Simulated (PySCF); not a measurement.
# C₆H₄FNO₂: NMR shifts in gas and solvents, part 2 of 2

PySCF 2.14.0. Atoms count from 0. Earlier steps stand in the parts before.

### 7 Shielding tensors: WP04/pcSseg-2 in chloroform

Job settings and geometry (Å):

```
{"job": {"kind": "nmr", "xc": "WP04", "basis": "pcSseg-2", "pop": false, "solvent": "chloroform"}, "charge": 0, "multiplicity": 1}
O      2.858673     1.095185     0.052582
N      2.306925     0.041853     0.292547
O      2.855770    -0.958632     0.692504
C      0.858049    -0.003076     0.100459
C      0.170269     1.201450     0.061241
C     -1.201764     1.216063    -0.091778
C     -1.890568     0.017204    -0.221945
C     -1.210459    -1.187432    -0.199934
C      0.163086    -1.202454    -0.034879
F      0.776616    -2.372889    -0.043812
H      0.743149     2.113916     0.156692
H     -1.732481     2.159226    -0.110754
H     -2.966772     0.018124    -0.346760
H     -1.723131    -2.134314    -0.313173
```

With the program's defaults for keys left out, this is: GIAO WP04/pcSseg-2 NMR shielding, non-relativistic, IEF-PCM chloroform.

What it wrote:

```text
coarse grid: 13320 points
cycle   1  E = -546.9551954297  dE =  2.200e+00  |g| = 1.607e+00  |ddm| = 3.679e+00
cycle   2  E = -545.7539859171  dE =  1.201e+00  |g| = 3.101e+00  |ddm| = 3.030e+00
cycle   3  E = -547.3569549595  dE = -1.603e+00  |g| = 3.075e-01  |ddm| = 2.282e+00
cycle   4  E = -547.3708915676  dE = -1.394e-02  |g| = 1.943e-01  |ddm| = 4.120e-01
cycle   5  E = -547.3781669396  dE = -7.275e-03  |g| = 9.860e-02  |ddm| = 1.735e-01
cycle   6  E = -547.3798665316  dE = -1.700e-03  |g| = 3.644e-02  |ddm| = 6.630e-02
cycle   7  E = -547.3801118174  dE = -2.453e-04  |g| = 7.823e-03  |ddm| = 2.372e-02
cycle   8  E = -547.3801250662  dE = -1.325e-05  |g| = 2.373e-03  |ddm| = 6.140e-03
cycle   9  E = -547.3801262907  dE = -1.224e-06  |g| = 6.186e-04  |ddm| = 2.121e-03
final grid: 133752 points
cycle  10  E = -547.3847943829  dE = -1.959e-04  |g| = 9.423e-03  |ddm| = 1.214e-01
cycle  11  E = -547.3847607300  dE =  3.365e-05  |g| = 1.645e-02  |ddm| = 1.809e-02
cycle  12  E = -547.3848117121  dE = -5.098e-05  |g| = 3.014e-03  |ddm| = 1.042e-02
cycle  13  E = -547.3848129493  dE = -1.237e-06  |g| = 1.632e-03  |ddm| = 2.557e-03
cycle  14  E = -547.3848133749  dE = -4.255e-07  |g| = 6.837e-04  |ddm| = 1.164e-03
cycle  15  E = -547.3848134550  dE = -8.013e-08  |g| = 2.171e-04  |ddm| = 4.643e-04
cycle  16  E = -547.3848134647  dE = -9.736e-09  |g| = 4.178e-05  |ddm| = 1.702e-04
cycle  17  E = -547.3848134650  dE = -3.017e-10  |g| = 1.683e-05  |ddm| = 3.927e-05
converged SCF energy = -547.3848134650

GIAO shielding tensors (ppm)
atom      isotropic    diamagn.    paramagn.     s11        s22        s33       span
  0 O     -309.963     394.565    -704.528   -637.193   -438.242    145.548    782.741
  1 N     -156.243     306.912    -463.155   -291.924   -203.710     26.904    318.828
  2 O     -335.919     393.608    -729.527   -698.749   -450.862    141.854    840.603
  3 C       23.020     263.021    -240.001    -24.310     -1.971     95.340    119.649
  4 C       36.115     256.350    -220.235    -58.737      7.230    159.852    218.589
  5 C       40.202     254.496    -214.294    -66.589     21.974    165.220    231.809
  6 C       25.878     253.691    -227.813    -88.344      4.083    161.895    250.240
  7 C       45.979     254.879    -208.901    -42.294     26.948    153.282    195.576
  8 C        3.075     256.232    -253.156    -65.634      0.015     74.845    140.479
  9 F      295.302     470.630    -175.328    205.308    269.458    411.138    205.830
 10 H       23.398      31.184      -7.786     19.938     23.123     27.133      7.195
 11 H       24.371      29.966      -5.595     21.094     24.517     27.502      6.408
 12 H       23.956      28.833      -4.876     20.985     23.453     27.431      6.446
 13 H       24.408      29.805      -5.397     21.166     24.046     28.011      6.846
```

Run time: 1.9 min. Hardware: 2 threads of AMD EPYC, shared host; peak memory 2.9 GiB.

Key values: δ C8 172.0, C3 152.1, C6 149.2, C4 139.0, H10 8.47, H12 7.91 ppm.

### 8 Shielding tensors: wB97X-D/pcSseg-2 in chloroform

Settings changed since step 7:

```diff
@@ -1,2 +1,2 @@
-{"job": {"kind": "nmr", "xc": "WP04", "basis": "pcSseg-2", "pop": false, "solvent": "chloroform"}, "charge": 0, "multiplicity": 1}
+{"job": {"kind": "nmr", "xc": "wB97X-D", "basis": "pcSseg-2", "pop": false, "solvent": "chloroform"}, "charge": 0, "multiplicity": 1}
 O      2.858673     1.095185     0.052582
```

With the program's defaults for keys left out, this is: GIAO wB97X-D/pcSseg-2 NMR shielding, non-relativistic, IEF-PCM chloroform.

What it wrote:

```text
coarse grid: 13320 points
cycle   1  E = -535.6953180978  dE =  2.680e+00  |g| = 1.331e+00  |ddm| = 3.382e+00
cycle   2  E = -535.4267932558  dE =  2.685e-01  |g| = 1.937e+00  |ddm| = 1.855e+00
cycle   3  E = -536.0130638055  dE = -5.863e-01  |g| = 8.364e-02  |ddm| = 1.093e+00
cycle   4  E = -536.0141008154  dE = -1.037e-03  |g| = 5.293e-02  |ddm| = 1.052e-01
cycle   5  E = -536.0146694187  dE = -5.686e-04  |g| = 1.546e-02  |ddm| = 4.769e-02
cycle   6  E = -536.0147177740  dE = -4.836e-05  |g| = 7.944e-03  |ddm| = 1.594e-02
cycle   7  E = -536.0147313846  dE = -1.361e-05  |g| = 2.861e-03  |ddm| = 7.375e-03
cycle   8  E = -536.0147343784  dE = -2.994e-06  |g| = 1.140e-03  |ddm| = 3.848e-03
final grid: 133752 points
cycle   9  E = -536.0134158740  dE = -2.546e-04  |g| = 9.560e-03  |ddm| = 8.654e-02
cycle  10  E = -536.0134142030  dE =  1.671e-06  |g| = 1.084e-02  |ddm| = 1.394e-02
cycle  11  E = -536.0134311046  dE = -1.690e-05  |g| = 1.035e-03  |ddm| = 6.333e-03
cycle  12  E = -536.0134312043  dE = -9.979e-08  |g| = 8.580e-04  |ddm| = 1.373e-03
cycle  13  E = -536.0134313276  dE = -1.233e-07  |g| = 2.362e-04  |ddm| = 6.482e-04
cycle  14  E = -536.0134313388  dE = -1.115e-08  |g| = 6.482e-05  |ddm| = 2.178e-04
cycle  15  E = -536.0134313404  dE = -1.566e-09  |g| = 3.754e-05  |ddm| = 1.087e-04
cycle  16  E = -536.0134313409  dE = -5.725e-10  |g| = 1.044e-05  |ddm| = 5.752e-05
converged SCF energy = -536.0134313409

GIAO shielding tensors (ppm)
atom      isotropic    diamagn.    paramagn.     s11        s22        s33       span
  0 O     -290.086     394.112    -684.198   -607.276   -425.305    162.323    769.598
  1 N     -149.562     306.147    -455.709   -294.232   -202.456     48.002    342.234
  2 O     -317.959     392.976    -710.935   -672.821   -440.514    159.457    832.278
  3 C       37.659     260.162    -222.503    -15.369     20.411    107.935    123.304
  4 C       45.986     253.291    -207.305    -51.587     16.885    172.660    224.246
  5 C       51.618     251.844    -200.225    -57.417     33.368    178.904    236.320
  6 C       35.706     251.338    -215.632    -81.596     13.265    175.448    257.044
  7 C       56.814     254.092    -197.278    -33.477     38.869    165.050    198.527
  8 C       14.638     252.578    -237.939    -59.568     14.504     88.979    148.547
  9 F      301.239     467.501    -166.263    213.191    264.146    426.379    213.188
 10 H       22.788      31.343      -8.555     19.262     22.526     26.577      7.315
 11 H       23.855      30.507      -6.653     20.444     24.178     26.942      6.498
 12 H       23.371      29.445      -6.074     20.345     22.926     26.843      6.498
 13 H       23.872      30.485      -6.614     20.592     23.618     27.406      6.814
```

Wall time 2.9 min (2 threads of AMD EPYC, shared host); peak memory 2.8 GiB.

This run: δ C8 172.5, C6 151.4, C3 149.4, C4 141.1, H10 8.83, H12 8.24 ppm.

### 9 Side by side: NMR shifts

Shifts (ppm) of some atoms, chosen among heavy atoms and hydrogens apart, means over like atoms, with basis size and wall time (the measured row can stand on another reference than the computed rows):

| run | C3 | C6 | H12 | H11 | O0 | N1 | F9 | functions | time |
| --- | --- | --- | --- | --- | --- | --- | --- | --- | --- |
| PBE0/pcSseg-2 | 146.9 | 145.9 | 7.91 | 7.50 | 647.0 | 400.8 | -114.2 | 416 | 2.2 min |
| KT3/pcSseg-2 | 136.8 | 132.9 | 7.57 | 7.19 | 598.3 | 364.9 | -128.2 | 416 | 2.6 min |
| wB97X-D/pcSseg-2 | 148.7 | 147.8 | 7.94 | 7.52 | 653.0 | 407.4 | -110.5 | 416 | 2.8 min |
| B97-2/pcSseg-2 | 144.5 | 142.7 | 7.83 | 7.43 | 636.0 | 392.5 | -113.5 | 416 | 2.1 min |
| WP04/pcSseg-2 in chloroform | 152.1 | 149.2 | 7.91 | 7.50 | 646.4 | 406.3 | -116.4 | 416 | 1.9 min |
| wB97X-D/pcSseg-2 in chloroform | 149.4 | 151.4 | 8.24 | 7.76 | 639.2 | 414.1 | -114.1 | 416 | 2.9 min |
| measured | – | – | – | – | – | – | -118.3 | – | – |

Measured: G. Saielli, R. Bini, A. Bagno, Computational 19F NMR. 2. Organic compounds, RSC Adv. 2014, ESI (exp. from Berger-Braun-Kalinowski 1994 and Everett 1995).

### 10 Summary of results

The summary covers parts 1 to 2.

```
                                                               quantity                                         value
                                                            point group                                            C1
                                   rotational constants (main isotopes)                          2.33, 1.28, 0.84 GHz
                                 ¹³C shifts against TMS (PBE0/pcSseg-2)  170.5, 146.9, 145.9, 138.5, 131.9, 127.4 ppm
                                  ¹H shifts against TMS (PBE0/pcSseg-2)                    8.73, 7.91, 7.50, 7.48 ppm
¹⁷O shifts against H2O (PBE0/pcSseg-2, means over atoms taken as alike)                                     647.0 ppm
                                 ¹⁵N shifts against NH3 (PBE0/pcSseg-2)                                     400.8 ppm
                               ¹⁹F shifts against CFCl3 (PBE0/pcSseg-2)                                    -114.2 ppm
                               measured, and computed on the same scale    C8 δ 155.7, 170.5; F9 δ -118.3, -114.2 ppm
                       range of the shift of O0 (wB97X-D/pcSseg-2 runs)                            639.2 to 653.0 ppm
```

What this shows: Over 12 steps the energy fell by 0.129 eV; of the close pairs, N1–C3 changed most, 1.409 to 1.462 Å. At PBE0/pcSseg-2: Shielding is most anisotropic at O0, O2 (span 827 ppm, paramagnetic term -712 ppm). The one measured ¹³C shift is missed by +14.8 ppm (computed less measured, unscaled). The one measured ¹⁹F shift is missed by +4.1 ppm (computed less measured, unscaled). Vibration, temperature and solvent are missing from the calculation, and it holds one conformer, so part of the miss against the measured shifts is not the functional's. NICS(1)zz of -27 ppm above the planar ring from C3 marks a diatropic (aromatic) ring current. At one level, wB97X-D/pcSseg-2: In ppm, O0 (with its like atoms) moves most: its shift spreads over 13.9 ppm, from 639.2 (wB97X-D/pcSseg-2 in chloroform) to 653.0 (wB97X-D/pcSseg-2).
